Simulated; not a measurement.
# In2Cl: structure types compared

2 trial structures of In2Cl are relaxed, then compared.

Method: DFT PBE, scalar-relativistic, plane waves, PAW.

### Step 1. The system as given

It takes space group Fd-3m (No. 227, cubic). Conventional cell: a = 8.434 Å, b = 8.434 Å, c = 8.434 Å, α = 90.00°, β = 90.00°, γ = 90.00°. Around In (site symmetry -3m) lie 6 In at 2.98 Å and 6 Cl at 3.50 Å. Cl (site symmetry -43m) is surrounded by 12 In at 3.50 Å.

Structure file:

```cif
data_structure
_symmetry_space_group_name_H-M 'P 1'
_symmetry_Int_Tables_number 1
_cell_length_a 5.9636
_cell_length_b 5.9636
_cell_length_c 5.9636
_cell_angle_alpha 60.000
_cell_angle_beta 60.000
_cell_angle_gamma 60.000
_cell_volume 149.97
loop_
_atom_site_label
_atom_site_type_symbol
_atom_site_fract_x
_atom_site_fract_y
_atom_site_fract_z
_atom_site_occupancy
In1 In 0.62500 0.62500 0.62500 1
In2 In 0.12500 0.62500 0.62500 1
In3 In 0.62500 0.62500 0.12500 1
In4 In 0.62500 0.12500 0.62500 1
Cl1 Cl 0.00000 0.00000 0.00000 1
Cl2 Cl 0.25000 0.25000 0.25000 1
```

This is candidate A: cubic Laves (C15) type (Fd-3m, No. 227).

### Step 2. A first look at the start (candidate A)

File input.yaml:

```yaml
crystal:
  lattice:
    - [0.0, 4.2168945327, 4.2168945327]
    - [4.2168945327, 0.0, 4.2168945327]
    - [4.2168945327, 4.2168945327, 0.0]
  atoms:
    - { symbol: In, position: [0.625, 0.625, 0.625] }
    - { symbol: In, position: [0.125, 0.625, 0.625] }
    - { symbol: In, position: [0.625, 0.625, 0.125] }
    - { symbol: In, position: [0.625, 0.125, 0.625] }
    - { symbol: Cl, position: [0.0, 0.0, 0.0] }
    - { symbol: Cl, position: [0.25, 0.25, 0.25] }
basis:
  ecutwfc: 420
kpoints:
  mp_grid: { grid: [4, 4, 4] }
hamiltonian:
  xc: pbe
scf:
  occupations: { method: gaussian, width: 0.1 }
  lower_state_search: "off"
output:
  forces: true
  stress: true
  eigenvalues: true
```

Command:

```sh
$ dft run input.yaml --threads 1 --pin off --max-ram 2560MiB --backend cpu --events-out ev --progress --plain --runs-dir out
```

Log, shortened:

```text
[...]
SCF converged after 6 iterations
Free energy (F): -24551.490843 eV
[...]
E sigma→0 (E₀):  -24551.486472 eV
Entropy (-TS):   -0.008741 eV (-1.457 meV/atom)
Fermi energy:    8.331412 eV
[...]
--- Forces (eV/Å), atoms counted from 1 ---
  atom   1  In     0.00000000    -0.00000000     0.00000000
  atom   2  In     0.00000000     0.00000000     0.00000000
  atom   3  In     0.00000000    -0.00000000    -0.00000000
  atom   4  In     0.00000000    -0.00000000    -0.00000000
  atom   5  Cl    -0.00000000    -0.00000000     0.00000000
  atom   6  Cl    -0.00000000    -0.00000000     0.00000000
[...]
--- Stress (GPa, compression-positive) ---
        6.680606       0.000000      -0.000000
        0.000000       6.680606      -0.000000
        0.000000       0.000000       6.680606
  P = ⅓ Tr σ = 6.6806 GPa (66.806 kbar)
--- Band table (eV; the first three rows and the last of 8) ---
[...]
```

It took 3 s on 1 thread of Arm Neoverse V2, shared host; peak memory 0.37 GiB.

The probe gives pressure 6.7 GPa, largest force 0.00 eV/Å, gap on this mesh none (metal). Stress or forces are large, so a loose relaxation on a coarse mesh comes first.

### Step 3. Coarse relaxation (candidate A)

Changes to input.yaml since step 2:

```diff
@@ -25 +25,6 @@
   eigenvalues: true
+relax:
+  adjacent_minimum: "off"
+  f_tol: 0.04
+  max_steps: 70
+  cell: { stress_tol: 0.4 }
```

Command:

```sh
$ dft run input.yaml --threads 1 --pin off --max-ram 2560MiB --backend cpu --events-out ev --progress --plain --runs-dir out
```

Log:

```text
Warning: RAYON_NUM_THREADS=1 ignored (pool sized by the plan → 1); use --threads N
Engine: dft, aarch64-unknown-linux-gnu
Pseudopotentials: kind: paw
Pseudopotential: In, paw, valence charge 13, recommended cutoff 420 eV (normal), In.paw
Pseudopotential: Cl, paw, valence charge 7, recommended cutoff 420 eV (normal), Cl.paw
Functional definition: PBE
  parameter kappa = 0.804
  parameter beta = 0.06672455060314922
  exchange = pbe_x(kappa = kappa, mu = beta*pi^2/3)
  correlation = pbe_c(beta = beta)
Crystal: 6 atoms, lattice volume = 149.971 Å³
Basis set: ecut = 420 eV, 2891 PW (Γ), exchange–correlation on 80×80×80 points (8 copies of the dense FFT grid, shifted against one another)
Bands: 40, of which v1, the nominal top of the filled ones, is band 33 counted from 1 (32 counted from 0)
Symmetry: 48 space group operations
Space group: Fd-3m (ITA 227), of the structure as read, at distance tolerance 5.3e-5 Å
k-points: 8 of 64
Non-local potential: In, projectors of the file, l = 0: 2, l = 1: 2, l = 2: 2, l = 3: 2
Non-local potential: Cl, projectors of the file, l = 0: 2, l = 1: 2, l = 2: 2
PAW form: soft (Blöchl's): semilocal exchange-correlation on the pseudo side does not see the compensation charge
PAW one-centre angular grid: In, 590 points (default); XC on 64 Gauss nodes
PAW one-centre angular grid: Cl, 110 points (default); XC on 64 Gauss nodes
Initial density: superposition of atomic densities (neutral atoms: chi_scale 0, normalization atom), corrected by the library's trained network
Initial wavefunctions: pseudopotential atomic-orbital guess
Functional: x = pbe(κ = 0.804, μ = 0.2195149727645171), c = pbe(β = 0.06672455060314922)
SCF iter   1: F=—  HF=-24551.491108 eV  |F-HF|=—  |Δ(HF+E_count)|=         —  Δρ=1.42e-3  dr2=5.41e-3  ethr=1.77e-3  ⟨swp⟩=8.2  Hψ=1383  notcnv=0
preconditioner: auto → Resta (q_TF=auto, 2.379 Å⁻¹)  ε∞=4.1  [insulator: Δε(μ)=0.683 eV  Ē_g=13.923 eV  σ=0.100 eV  W_gap=0.76  n_scr=26 (ndim 8)  ℏωp=24.6 eV  f_vac=0.000  D(μ)=1.75/eV (n_scr^D=8)  ε∞_Penn≈4.1]
SCF iter   2: F=—  HF=-24551.490819 eV  |F-HF|=—  |Δ(HF+E_count)|=   2.89e-4  Δρ=7.80e-4  dr2=1.31e-3  ethr=8.19e-6  ⟨swp⟩=2.5  Hψ=653  notcnv=0  defer=2
SCF iter   3: F=—  HF=-24551.490841 eV  |F-HF|=—  |Δ(HF+E_count)|=   2.18e-5  Δρ=2.04e-4  dr2=1.03e-4  ethr=1.99e-6  ⟨swp⟩=2.0  Hψ=390  notcnv=0  defer=2
SCF iter   4: F=—  HF=-24551.490847 eV  |F-HF|=—  |Δ(HF+E_count)|=   6.36e-6  Δρ=3.95e-5  dr2=1.71e-6  ethr=1.57e-7  ⟨swp⟩=3.0  Hψ=555  notcnv=0  defer=2
SCF iter   5: F=—  HF=-24551.490843 eV  |F-HF|=—  |Δ(HF+E_count)|=   4.71e-6  Δρ=4.87e-6  dr2=3.64e-8  ethr=2.59e-9  ⟨swp⟩=2.8  Hψ=551  notcnv=0  defer=2
SCF iter   6: F=-24551.490843 eV  HF=-24551.490843 eV  |F-HF|=9.09e-10  |Δ(HF+E_count)|=   3.17e-8  Δρ=1.51e-6  dr2=3.97e-9  ethr=5.51e-11  ⟨swp⟩=6.9  Hψ=1277  notcnv=0
SCF 1 converged in 6 iterations: F = -24551.490843 eV  dr2 = 3.97e-9
relax step   1: F+E_penalty+E_count = -24551.49084271 eV  Δ(F+E_penalty+E_count) = +0.000e0 eV  max|allowed force component| = 7.710e-18 eV/Å  Δτ_max = 0.0000 Å  P = +6.681 GPa  Ω = 149.971 Å³  (6 SCF iters, dr2 threshold 1.00e-7 eV, accepted)
Crystal: 6 atoms, lattice volume = 172.991 Å³
Basis set: ecut = 420 eV, 3383 PW (Γ), exchange–correlation on 80×80×80 points (8 copies of the dense FFT grid, shifted against one another)
Initial density: handed on by an earlier stage of this run
Initial wavefunctions: those handed on with the density
iter 1 solved again at ethr=5.97e-4 eV; its pass at ethr=3.10e-3 eV (dr2=3.94e-1 eV) is discarded
SCF iter   1: F=—  HF=-24552.095180 eV  |F-HF|=—  |Δ(HF+E_count)|=         —  Δρ=7.45e-3  dr2=3.89e-1  ethr=5.97e-4  ⟨swp⟩=1.1  Hψ=1880  notcnv=0
preconditioner: auto → Resta (q_TF=auto, 2.324 Å⁻¹)  ε∞=3.9  [insulator: Δε(μ)=0.592 eV  Ē_g=13.450 eV  σ=0.100 eV  W_gap=0.83  n_scr=26 (ndim 8)  ℏωp=22.9 eV  f_vac=0.000  D(μ)=2.28/eV (n_scr^D=14)  ε∞_Penn≈3.9]
SCF iter   2: F=—  HF=-24551.993758 eV  |F-HF|=—  |Δ(HF+E_count)|=   1.01e-1  Δρ=2.94e-3  dr2=5.76e-2  ethr=5.90e-4  ⟨swp⟩=2.0  Hψ=427  notcnv=0
SCF iter   3: F=—  HF=-24551.975407 eV  |F-HF|=—  |Δ(HF+E_count)|=   1.84e-2  Δρ=1.31e-3  dr2=8.77e-3  ethr=8.73e-5  ⟨swp⟩=1.2  Hψ=386  notcnv=0
SCF iter   4: F=—  HF=-24551.972891 eV  |F-HF|=—  |Δ(HF+E_count)|=   2.52e-3  Δρ=3.19e-4  dr2=1.91e-4  ethr=1.33e-5  ⟨swp⟩=2.0  Hψ=390  notcnv=0
SCF iter   5: F=—  HF=-24551.972996 eV  |F-HF|=—  |Δ(HF+E_count)|=   1.04e-4  Δρ=1.11e-4  dr2=1.92e-5  ethr=2.90e-7  ⟨swp⟩=2.0  Hψ=563  notcnv=0
SCF iter   6: F=-24551.973001 eV  HF=-24551.973000 eV  |F-HF|=5.25e-7  |Δ(HF+E_count)|=   4.56e-6  Δρ=2.05e-5  dr2=5.83e-7  ethr=9.09e-10  ⟨swp⟩=8.5  Hψ=1812  notcnv=0
SCF 2 converged in 6 iterations: F = -24551.973001 eV  dr2 = 5.83e-7
relax step   2: F+E_penalty+E_count = -24551.97300081 eV  Δ(F+E_penalty+E_count) = -4.822e-1 eV  max|allowed force component| = 2.776e-17 eV/Å  Δτ_max = 0.0000 Å  P = +0.879 GPa  Ω = 172.991 Å³  energy of the carried Pulay correction = -4.257e-3 eV  (6 SCF iters, dr2 threshold 6.00e-7 eV, accepted)
Crystal: 6 atoms, lattice volume = 177.107 Å³
Basis set: ecut = 420 eV, 3479 PW (Γ), exchange–correlation on 80×80×80 points (8 copies of the dense FFT grid, shifted against one another)
iter 1 solved again at ethr=1.60e-5 eV; its pass at ethr=3.10e-3 eV (dr2=1.06e-2 eV) is discarded
SCF iter   1: F=—  HF=-24551.989774 eV  |F-HF|=—  |Δ(HF+E_count)|=         —  Δρ=1.24e-3  dr2=1.05e-2  ethr=1.60e-5  ⟨swp⟩=1.1  Hψ=1550  notcnv=0
preconditioner: auto → Resta (q_TF=auto, 2.314 Å⁻¹)  ε∞=3.9  [insulator: Δε(μ)=0.696 eV  Ē_g=13.377 eV  σ=0.100 eV  W_gap=0.87  n_scr=26 (ndim 8)  ℏωp=22.7 eV  f_vac=0.000  D(μ)=2.38/eV (n_scr^D=14)  ε∞_Penn≈3.9]
SCF iter   2: F=—  HF=-24551.987146 eV  |F-HF|=—  |Δ(HF+E_count)|=   2.63e-3  Δρ=4.33e-4  dr2=1.16e-3  ethr=1.60e-5  ⟨swp⟩=2.0  Hψ=375  notcnv=0
SCF iter   3: F=—  HF=-24551.986797 eV  |F-HF|=—  |Δ(HF+E_count)|=   3.49e-4  Δρ=2.14e-4  dr2=2.36e-4  ethr=1.76e-6  ⟨swp⟩=1.9  Hψ=370  notcnv=0
SCF iter   4: F=—  HF=-24551.986713 eV  |F-HF|=—  |Δ(HF+E_count)|=   8.46e-5  Δρ=4.43e-5  dr2=3.76e-6  ethr=3.57e-7  ⟨swp⟩=2.0  Hψ=408  notcnv=0
SCF iter   5: F=-24551.986716 eV  HF=-24551.986716 eV  |F-HF|=5.43e-8  |Δ(HF+E_count)|=   3.24e-6  Δρ=7.02e-6  dr2=7.67e-8  ethr=9.09e-10  ⟨swp⟩=6.2  Hψ=1430  notcnv=0
SCF 3 converged in 5 iterations: F = -24551.986716 eV  dr2 = 7.67e-8
relax step   3: F+E_penalty+E_count = -24551.98671587 eV  Δ(F+E_penalty+E_count) = -1.372e-2 eV  max|allowed force component| = 2.660e-17 eV/Å  Δτ_max = 0.0000 Å  P = +0.255 GPa  Ω = 177.107 Å³  energy of the carried Pulay correction = -4.920e-3 eV  (5 SCF iters, dr2 threshold 6.00e-7 eV, accepted)
Basis set: ecut = 420 eV, 3479 PW (Γ), exchange–correlation on 90×90×90 points (8 copies of the dense FFT grid, shifted against one another)
Initial wavefunctions: pseudopotential atomic-orbital guess (no wavefunctions were taken with the density)
iter 1 solved again at ethr=2.15e-7 eV; its pass at ethr=3.10e-3 eV (dr2=1.42e-4 eV) is discarded
SCF iter   1: F=—  HF=-24551.990172 eV  |F-HF|=—  |Δ(HF+E_count)|=         —  Δρ=1.93e-4  dr2=1.30e-5  ethr=2.15e-7  ⟨swp⟩=3.6  Hψ=2175  notcnv=0
preconditioner: auto → Resta (q_TF=auto, 2.314 Å⁻¹)  ε∞=3.9  [insulator: Δε(μ)=0.711 eV  Ē_g=13.377 eV  σ=0.100 eV  W_gap=0.86  n_scr=26 (ndim 8)  ℏωp=22.7 eV  f_vac=0.000  D(μ)=2.38/eV (n_scr^D=14)  ε∞_Penn≈3.9]
SCF iter   2: F=—  HF=-24551.990204 eV  |F-HF|=—  |Δ(HF+E_count)|=   3.20e-5  Δρ=8.86e-5  dr2=2.36e-6  ethr=1.96e-8  ⟨swp⟩=2.0  Hψ=493  notcnv=0
SCF iter   3: F=—  HF=-24551.990286 eV  |F-HF|=—  |Δ(HF+E_count)|=   8.19e-5  Δρ=2.13e-5  dr2=2.07e-7  ethr=3.57e-9  ⟨swp⟩=3.0  Hψ=595  notcnv=0
SCF iter   4: F=—  HF=-24551.990287 eV  |F-HF|=—  |Δ(HF+E_count)|=   5.68e-7  Δρ=1.66e-6  dr2=7.06e-9  ethr=3.14e-10  ⟨swp⟩=3.0  Hψ=585  notcnv=0
SCF iter   5: F=-24551.990287 eV  HF=-24551.990287 eV  |F-HF|=8.48e-10  |Δ(HF+E_count)|=  9.31e-10  Δρ=4.57e-7  dr2=3.31e-10  ethr=5.82e-12  ⟨swp⟩=5.6  Hψ=1165  notcnv=0
SCF 4 converged in 5 iterations: F = -24551.990287 eV  dr2 = 3.31e-10
relax step   4: F+E_penalty+E_count = -24551.99028655 eV  Δ(F+E_penalty+E_count) = -3.571e-3 eV  max|allowed force component| = 2.429e-17 eV/Å  Δτ_max = 0.0000 Å  P = +0.242 GPa  Ω = 177.107 Å³  stress off target by 2.42e-1 GPa  SCF on the basis re-selected at this cell (its energy is not comparable with the rows above)  (5 SCF iters)
basis re-selected at this cell: Δ(F+E_penalty+E_count) = -3.571e-3 eV, ΔP = -0.012 GPa vs the last step (what re-selecting the basis moved, of the pressure what is left beyond the Pulay correction that the steps carried, after the strain that the cell walked since its last selection, with what the two solves' SCF thresholds leave and, on support functions, any second-order correction that the steps lacked; it is no measure of the basis error at this ecutwfc). The dense FFT grid was sized anew with the basis: this SCF ran on 45×45×45 points, the steps before it on 40×40×40, so part of this shift can come from that change (see relax.cell in the input reference). This SCF's stress stands 2.42e-1 GPa from its target on what of the cell is left free (relax.cell.stress_tol is 4.00e-1 GPa) and its largest allowed force component is 2.43e-17 eV/Å (relax.f_tol is 4.00e-2 eV/Å): within both
SCF converged after 5 iterations
Free energy (F): -24551.990287 eV
Harris-Foulkes:  -24551.990287 eV  (|F-HF|=8.48e-10)
Internal energy: -24551.978411 eV  (E = F + TS)
E sigma→0 (E₀):  -24551.984349 eV
Entropy (-TS):   -0.011876 eV (-1.979 meV/atom)
Fermi energy:    6.224340 eV
--- Per-component energies (eV) ---
  E_band       = -296.730914
  E_kinetic    = 1279.255678
  E_local      = -5703.850877  (includes V_loc(G=0)·N_el)
  E_nonlocal   = 1520.647714
  E_hartree    = 2214.285876
  E_xc         = -1076.609919
  E_vxc        = -640.914926  (∫ρ·V_xc dr)
  E_paw        = -17921.436205  (= ΣΔE_a)
  E_vpaw       = -1180.440525  (= ΣTr[D̂ρ^β])
  E_aug_tail   = 0.000286  (compensation charges beyond the density's cutoff)
  E_ewald      = -4864.270962
  E_smearing   = -0.011876  (= −TS)
  E_closure    = -0.000000  (closes the sum)
  Σ components = -24551.990287   (vs F -24551.990287, Δ=0.00e0)
--- Forces (eV/Å), atoms counted from 1 ---
  atom   1  In     0.00000000    -0.00000000     0.00000000
  atom   2  In     0.00000000    -0.00000000     0.00000000
  atom   3  In     0.00000000    -0.00000000     0.00000000
  atom   4  In     0.00000000    -0.00000000    -0.00000000
  atom   5  Cl    -0.00000000    -0.00000000    -0.00000000
  atom   6  Cl     0.00000000     0.00000000     0.00000000
  max |Σ_I F_I| component: 6.94e-18 eV/Å
--- Stress (GPa, compression-positive) ---
        0.242285      -0.000000      -0.000000
       -0.000000       0.242285      -0.000000
       -0.000000      -0.000000       0.242285
  P = ⅓ Tr σ = 0.2423 GPa (2.423 kbar)
--- Band table (eV; the first three rows and the last of 8) ---
  k-point 0: bands = ["-8.7489", "-8.5939", "-8.5939", "-8.5939", "-8.5926", "-8.5926", "-8.4119", "-8.4119", "-8.4119", "-8.2609", "-8.2609", "-8.2609", "-8.2358", "-8.2358", "-8.1395", "-8.1395", "-8.1395", "-8.0373", "-8.0276", "-8.0276", "-8.0276", "-7.7503", "-1.3520", "3.2194", "3.2627", "3.2627", "3.2627", "3.3932", "3.3932", "3.3932", "4.0195", "4.0195", "4.0195", "6.8583", "6.8583", "6.8583", "7.1719", "7.1719", "12.1217", "14.1160"]
  k-point 1: bands = ["-8.6957", "-8.5867", "-8.5867", "-8.5733", "-8.5212", "-8.5212", "-8.4251", "-8.3928", "-8.3928", "-8.2794", "-8.2794", "-8.2612", "-8.2446", "-8.2446", "-8.2136", "-8.1507", "-8.1507", "-8.0949", "-8.0949", "-8.0276", "-8.0004", "-7.7589", "-1.2375", "1.5164", "2.9356", "2.9356", "3.2088", "3.4797", "3.4797", "4.0780", "4.0780", "4.1309", "5.3109", "7.0296", "7.0296", "7.1733", "8.0089", "8.0089", "12.0915", "12.0915"]
  k-point 2: bands = ["-8.6533", "-8.5806", "-8.5806", "-8.4956", "-8.4356", "-8.3840", "-8.3840", "-8.3562", "-8.3562", "-8.3380", "-8.3235", "-8.3235", "-8.2819", "-8.2819", "-8.2615", "-8.2247", "-8.2247", "-8.1275", "-8.1275", "-8.0276", "-7.9514", "-7.7783", "-1.0620", "0.6810", "2.9987", "2.9987", "3.0150", "3.0150", "3.6437", "3.9590", "4.3771", "4.3771", "5.3633", "7.2256", "7.2256", "9.5725", "9.5725", "9.8642", "10.0168", "10.0168"]
  k-point 7: bands = ["-8.5444", "-8.5444", "-8.5140", "-8.5140", "-8.4174", "-8.4174", "-8.3968", "-8.3968", "-8.3403", "-8.3403", "-8.3132", "-8.3132", "-8.3023", "-8.3023", "-8.2572", "-8.2572", "-8.1617", "-8.1617", "-8.1540", "-8.1540", "-7.8483", "-7.8483", "-0.3698", "-0.3698", "2.2380", "2.2380", "3.3657", "3.3657", "4.2643", "4.2643", "4.4902", "4.4902", "7.1277", "7.1277", "7.5372", "7.5372", "9.7786", "9.7786", "9.9812", "9.9812"]
--- Relaxed structure (3 steps of the walk, 3 accepted, 1 SCFs on fresh bases) ---
  F+E_penalty+E_count = -24551.99028655 eV   max|allowed force component| = 2.429e-17 eV/Å   (the final SCF, on the basis selected at the relaxed cell)
  cell:  # Å, volume = 177.1070 Å³
    - [-1.4967655346630795e-34, 4.4572666242023615, 4.4572666242023615]
    - [4.4572666242023615, -5.08741051409419e-34, 4.4572666242023615]
    - [4.4572666242023615, 4.4572666242023615, -4.418642934776643e-34]
  atoms:
    - { symbol: In, position: [0.625, 0.625, 0.625] }
    - { symbol: In, position: [0.125, 0.625, 0.625] }
    - { symbol: In, position: [0.625, 0.625, 0.125] }
    - { symbol: In, position: [0.625, 0.125, 0.625] }
    - { symbol: Cl, position: [1.598400091666347e-35, -2.5300722762441817e-35, -1.7976193566665008e-35] }
    - { symbol: Cl, position: [0.25, 0.25, 0.25] }
```

Run time: 14 s. Hardware: 1 thread of Arm Neoverse V2, shared host; peak memory 0.42 GiB.

Step by step:

| step | E - E(step 1) (eV/cell) | largest force component (eV/Å) | pressure (GPa) | volume (Å³) |
| --- | --- | --- | --- | --- |
| 1 | 0.0000 | 0.0000 | 6.68 | 149.97 |
| 2 | -0.4822 | 0.0000 | 0.88 | 172.99 |
| 3 | -0.4959 | 0.0000 | 0.25 | 177.11 |
| 4 | -0.4994 | 0.0000 | 0.24 | 177.11 |

Step 1 is the start. Step 4 repeats the geometry before it on a plane-wave basis chosen anew for that cell, so its energy need not be comparable with the rows above.

Lengths and angles in the start's conventional setting:

|  | before | after | change |
| --- | --- | --- | --- |
| a (Å) | 8.434 | 8.915 | +5.7 % |
| b (Å) | 8.434 | 8.915 | +5.7 % |
| c (Å) | 8.434 | 8.915 | +5.7 % |
| volume (Å³/atom) | 25.00 | 29.52 | +18.1 % |
| shortest distance (Å) | 2.982 | 3.152 | +5.7 % |
| space group (0.01 Å) | Fd-3m | Fd-3m | same |

Forces and stress were held to the start's 48 operations: a distortion of lower symmetry was not tested.

(Part 1 of 4 ends here.)
